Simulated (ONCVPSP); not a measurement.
**Pseudopotential generation for B: ONCV, PBEsol**

Aim: build the potential from the settings below, then test how well it stands in for the atom: other configurations, scattering, ghost states and the plane-wave cutoff that it needs.

Method: ONCVPSP 4.0.1.1 (patched build), PBEsol, scalar-relativistic.

## 1. Settings

Typed settings, in words:

```json
{
 "element": "boron (B, Z = 5)",
 "type": "optimised norm-conserving Vanderbilt (ONCV)",
 "frozen core": "[He]",
 "valence charge": "3",
 "reference configuration": "2s2 2p1",
 "partial waves": "2s: rc 1.40 bohr, ncon 4, nbas 8, qcut 3.9 1/bohr, 1 projector; 2p: rc 2.50 bohr, ncon 4, nbas 7, qcut 5.9 1/bohr, 2 projectors, debl 3.4 Ha; d scattering state at 0.12 Ha: rc 2.15 bohr, ncon 3, nbas 6, qcut 4.4 1/bohr, 2 projectors, debl 1 Ha",
 "local potential": "polynomial inside 0.90 bohr (lpopt 5, dvloc0 0 Ha)",
 "core correction": "not asked for"
}
```

## 2. Generating the potential

B.dat reads:

```
# ATOM AND REFERENCE CONFIGURATION
# atsym  z   nc   nv     iexc    psfile
  B 5.00    1    2  -116133      upf
#
#   n    l    f
    1    0    2.00
    2    0    2.00
    2    1    1.00
#
# PSEUDOPOTENTIAL AND OPTIMIZATION
# lmax
    2
#
#   l,   rc,      ep,       ncon, nbas, qcut
    0    1.40    0.00    4    8    3.90
    1    2.50    0.00    4    7    5.90
    2    2.15    0.12    3    6    4.40
#
# LOCAL POTENTIAL
# lloc, lpopt,  rc(5),   dvloc0
    4    5    0.90    0.00
#
# VANDERBILT-KLEINMAN-BYLANDER PROJECTORs
# l, nproj, debl
    0    1    1.90
    1    2    3.40
    2    2    1.00
#
# MODEL CORE CHARGE
# icmod, fcfact, rcfact
    0    0.00    0.00
#
# LOG DERIVATIVE ANALYSIS
# epsh1, epsh2, depsh
   -2.00    5.00    0.02
#
# OUTPUT GRID
# rlmax, drl
    6.00    0.01
#
# TEST CONFIGURATIONS
# ncnf
    4
# nvcnf
#   n    l    f
    2
    2    0    2.00
    2    1    0.00
#
    2
    2    0    1.00
    2    1    0.00
#
    2
    2    0    2.00
    2    1    0.50
#
    2
    2    0    0.00
    2    1    3.00
#
```

Command:

```sh
$ oncvpsp.x < B.dat > B.out
```

Output in B.out (without the consistency checks and plot data):

```text
ONCVPSP  (Optimized Norm-Conservinng Vanderbilt PSeudopotential)
scalar-relativistic version 4.0.1.1, modified

#   n    l    f        energy (Ha)
    1    0    2.00    -6.5983106E+00
    2    0    2.00    -3.4401757E-01
    2    1    1.00    -1.3065645E-01

Reference configufation results
  iterations    23
  all-electron total energy (Ha)   -2.44697267D+01

Begin loop to  construct optimized pseudo wave functions
and semi-local pseudopoentials for all angular momenta

Calculating optimized projector #   1

 for l=   0

    Fraction of norm inside rc  0.281464
    Optimizing pswf for qcut=   3.91 a_B^-1,  ecut=   7.66 Ha
    Residual kinetic energy error=  3.99D-03 Ha

    Energy error per electron        Cutoff
         Ha          eV             Ha
         0.01000     0.27211        5.53
         0.00100     0.02721       20.36
         0.00010     0.00272       79.28
         0.00001     0.00027       93.68

   Wellstate for l =  1  n =  5
     eigenvalue =   3.2693
     asymptotic potential =   3.7693
     half-point radius =  4.0136

Calculating optimized projector #   1

 for l=   1

    Fraction of norm inside rc  0.644310
    Optimizing pswf for qcut=   5.90 a_B^-1,  ecut=  17.43 Ha
    Residual kinetic energy error=  3.92D-08 Ha

    Energy error per electron        Cutoff
         Ha          eV             Ha
         0.01000     0.27211        6.42
         0.00100     0.02721        9.41
         0.00010     0.00272       11.88
         0.00001     0.00027       13.80

Calculating optimized projector #   2

 for l=   1

    Fraction of norm inside rc  0.218427
    Optimizing pswf for qcut=   5.90 a_B^-1,  ecut=  17.43 Ha
    Residual kinetic energy error=  1.91D-05 Ha

    Energy error per electron        Cutoff
         Ha          eV             Ha
         0.01000     0.27211       12.03
         0.00100     0.02721       14.61
         0.00010     0.00272       16.40
         0.00001     0.00027       18.32

   Wellstate for l =  2  n =  3
     eigenvalue =   0.1200
     asymptotic potential =   0.6200
     half-point radius = 13.4672

   Wellstate for l =  2  n =  4
     eigenvalue =   1.1200
     asymptotic potential =   1.6200
     half-point radius =  4.7413

Calculating optimized projector #   1

 for l=   2

    Fraction of norm inside rc  0.008612
    Optimizing pswf for qcut=   4.41 a_B^-1,  ecut=   9.72 Ha
    Residual kinetic energy error=  4.42D-07 Ha

    Energy error per electron        Cutoff
         Ha          eV             Ha
         0.01000     0.27211        0.47
         0.00100     0.02721        1.63
         0.00010     0.00272        3.80
         0.00001     0.00027        6.52

Calculating optimized projector #   2

 for l=   2

    Fraction of norm inside rc  0.248711
    Optimizing pswf for qcut=   4.41 a_B^-1,  ecut=   9.72 Ha
    Residual kinetic energy error=  1.23D-04 Ha

    Energy error per electron        Cutoff
         Ha          eV             Ha
         0.01000     0.27211        4.39
         0.00100     0.02721        7.47
         0.00010     0.00272        9.91
         0.00001     0.00027       17.78

Construct Vanderbilt / Kleinmman-Bylander projectors

B matrix Hermiticity error, ll=   1
   1   2   -6.4893E-06

  Orthonormal projector coefficients -8.9718E-01 -4.1258E-01

B matrix Hermiticity error, ll=   2
   1   2    2.7647E-06

  Orthonormal projector coefficients -2.0349E+00 -7.1629E-01

Pseudoatom total energy   -2.571731

Diagnostic tests using Vanderbilt-Kleinman-Bylander pseudopotentials
  1 or more projectors used as specified by nproj input data

   l    rcore       rmatch      e in        delta e   norm test  slope test

   0   1.4018870   1.4444513  -0.3440176  -0.0000020   1.0000002   0.9999699

   1   2.5044775   2.5805188  -0.1306564  -0.0000004   0.9999985   1.0000029
   1   2.5044775   2.5805188   3.2693436   0.0000099   0.9999776   0.9999776

   2   2.1565901   2.2220689   0.1200000  -0.0000167   1.0000176   1.0000176
   2   2.1565901   2.2220689   1.1200000  -0.0000031   1.0000485   1.0000485

 Testing for bound ghosts
   n   l    E NL Schr. Eq   E Basis Diag.   E Cutoff

   1   0       -0.344020       -0.318763     94.82

   2   1       -0.130657       -0.129017     35.35

 Testing for highly-localized positive-energy ghosts
       l    <radius>/rc     E Basis Diag.   E Cutoff

Test configuration 0

   n   l     f        eae           eps        diff
   1   0  2.0000   -6.59831055
   2   0  2.0000   -0.34401757   -0.34401956   -1.99D-06
   2   1  1.0000   -0.13065645   -0.13065682   -3.66D-07

    Total energies and differences
      AE_ref= -2.44697267D+01  AE_tst= -2.44697267D+01  dif=  0.00D+00
      PS_ref= -2.57173104D+00  PS_tst= -2.57173104D+00  dif=  0.00D+00
      PSP excitation error=  0.00D+00

Test configuration 1

   n   l     f        eae           eps        diff
   1   0  2.0000   -7.07542929
   2   0  2.0000   -0.71213256   -0.70968873    2.44D-03

    Total energies and differences
      AE_ref= -2.44697267D+01  AE_tst= -2.41706085D+01  dif=  2.99D-01
      PS_ref= -2.57173104D+00  PS_tst= -2.27402859D+00  dif=  2.98D-01
      PSP excitation error=  1.42D-03

Test configuration 2

   n   l     f        eae           eps        diff
   1   0  2.0000   -7.71810875
   2   0  1.0000   -1.14948505   -1.14399256    5.49D-03

    Total energies and differences
      AE_ref= -2.44697267D+01  AE_tst= -2.32422603D+01  dif=  1.23D+00
      PS_ref= -2.57173104D+00  PS_tst= -1.34947121D+00  dif=  1.22D+00
      PSP excitation error=  5.21D-03

Test configuration 3

   n   l     f        eae           eps        diff
   1   0  2.0000   -6.81220709
   2   0  2.0000   -0.51548085   -0.51497679    5.04D-04
   2   1  0.5000   -0.29434206   -0.29329200    1.05D-03

    Total energies and differences
      AE_ref= -2.44697267D+01  AE_tst= -2.43647926D+01  dif=  1.05D-01
      PS_ref= -2.57173104D+00  PS_tst= -2.46699306D+00  dif=  1.05D-01
      PSP excitation error=  1.96D-04

Test configuration 4

   n   l     f        eae           eps        diff
   1   0  2.0000   -6.67748494
   2   1  3.0000   -0.16202071   -0.16289240   -8.72D-04

    Total energies and differences
      AE_ref= -2.44697267D+01  AE_tst= -2.40413633D+01  dif=  4.28D-01
      PS_ref= -2.57173104D+00  PS_tst= -2.14333073D+00  dif=  4.28D-01
      PSP excitation error= -3.69D-05
```

It took 3.6 s on 1 thread of Intel Xeon Platinum 8259CL at 2.50GHz, shared host.

All-electron and pseudo partial waves u(r) = r·R(r), from the program's wave files:

```tsv
r (bohr)	2s AE	2s PS
0.125	-0.2914	0.0601
0.250	-0.2676	0.1192
0.375	-0.1231	0.1834
0.500	0.0542	0.2567
0.625	0.2251	0.3341
0.750	0.3733	0.4108
0.875	0.4945	0.4906
1.000	0.5880	0.5742
1.125	0.6554	0.6486
1.250	0.6999	0.6989
1.375	0.7249	0.7249
1.500	0.7339	0.7339
1.625	0.7302	0.7302
1.750	0.7166	0.7166
1.875	0.6955	0.6955
2.000	0.6689	0.6689
2.125	0.6385	0.6385
2.250	0.6057	0.6057
2.375	0.5714	0.5714
2.500	0.5365	0.5365
2.625	0.5018	0.5018
2.750	0.4677	0.4677
2.875	0.4345	0.4345
3.000	0.4026	0.4026
3.125	0.3722	0.3722
3.250	0.3434	0.3434
```

## 3. The configuration tests of the same run

Energies count from the reference configuration 2s2 2p1; the error is all-electron less pseudo.

| valence configuration | charge | ΔE all-electron (eV) | error AE − PS (meV) |
| --- | --- | --- | --- |
| 2s2 2p0 | +1 | 8.140 | +39 |
| 2s1 2p0 | +2 | 33.401 | +142 |
| 2s2 2p0.5 | +0.5 | 2.855 | +5.3 |
| 2s0 2p3 | 0 | 11.656 | -1.0 |

## 4. Logarithmic derivatives

Taken from the files of the generation run. The phase is arctan(r·R′/R) of the radial function R, unwrapped, with energies in Ha. A pole is an energy at which the radial function vanishes at the test radius. The pseudo phase is shifted by a multiple of π to meet the all-electron one at the reference energy. Levels narrower than the energy grid can be missing from the poles. The last column is the largest difference on the grid between −0.5 and +0.5 Ha.

| channel | radius (bohr) | reference (Ha) | poles AE | poles PS | window around the reference with phases within 0.05 rad (Ha) | largest difference near zero (rad) |
| --- | --- | --- | --- | --- | --- | --- |
| s | 1.42 | -0.34 | 2.64 | 2.14 | below 2.1 | 0.006 |
| p | 2.53 | -0.13 | 0.21, 2.69 | 0.21, 2.69 | below 1.0 | 0.002 |
| d | 2.18 | 0.12 | 2.30 | 2.29 | below 3.4 | 0.000 |

Phases (rad) along the scan:

```tsv
E (Ha)	s AE	s PS	d AE	d PS
-1.98	0.800	0.787	1.301	1.301
-1.62	0.613	0.600	1.272	1.272
-1.26	0.329	0.317	1.232	1.232
-0.90	-0.067	-0.074	1.174	1.174
-0.54	-0.493	-0.494	1.084	1.084
-0.18	-0.829	-0.830	0.921	0.921
0.18	-1.056	-1.059	0.571	0.571
0.54	-1.206	-1.214	-0.190	-0.190
0.90	-1.311	-1.325	-0.914	-0.914
1.26	-1.388	-1.409	-1.242	-1.242
1.62	-1.448	-1.480	-1.404	-1.404
1.98	-1.497	-1.543	-1.503	-1.504
2.34	-1.539	-1.607	-1.579	-1.581
2.70	-1.577	-1.681	-1.651	-1.655
3.06	-1.613	-1.784	-1.736	-1.749
3.42	-1.648	-1.972	-1.871	-1.922
3.78	-1.684	-2.486	-2.199	-2.516
4.14	-1.724	-3.667	-3.326	-3.989
4.50	-1.769	-4.227	-4.186	-4.412
4.86	-1.825	-4.421	-4.428	-4.549
```

## 5. Convergence and ghost test

Read off the output, the cutoffs (Ha) at which the residual kinetic energy of the hardest occupied pseudo-wave falls to 1 and 0.1 mHa per electron: 20 Ha and 79 Ha.

The program's own ghost test: no bound ghost flagged; no localised positive-energy state flagged.

Cutoff (Ha) at which the first wave of each channel reaches a given error (Ha per electron):

```tsv
error	s	p	d
1.0e-02	5.5	6.4	0.5
3.2e-03	8.3	8.0	0.9
1.0e-03	20.4	9.4	1.6
3.2e-04	62.5	10.7	2.6
1.0e-04	79.3	11.9	3.8
3.2e-05	87.1	12.9	5.2
1.0e-05	93.7	13.8	6.5
```

## 6. What came out

| quantity | value |
| --- | --- |
| cutoffs for 1 and 0.1 mHa per electron, occupied waves | 20 Ha and 79 Ha |
| bound ghosts | none found |
| GHOST(+) flags | none at low energy |
| largest test error (AE − PS) | +142 meV, for 2s1 2p0 |
| largest phase difference near zero energy, channels read | 0.006 rad |

What this shows: The worst unpolarised test, 2s1 2p0, is off by 142 meV on 33.4 eV; by total energies transferability rates as poor. It counts as of middling hardness, with 20 Ha needed at the looser tolerance. The tighter tolerance needs 79 Ha, and converged work needs a cutoff nearer that. At the looser tolerance the 2s wave is the slowest; 2p needs 9 Ha. No bound ghost shows below the valence levels. Near zero energy the phases of the channels with partial waves agree within 0.006 rad.
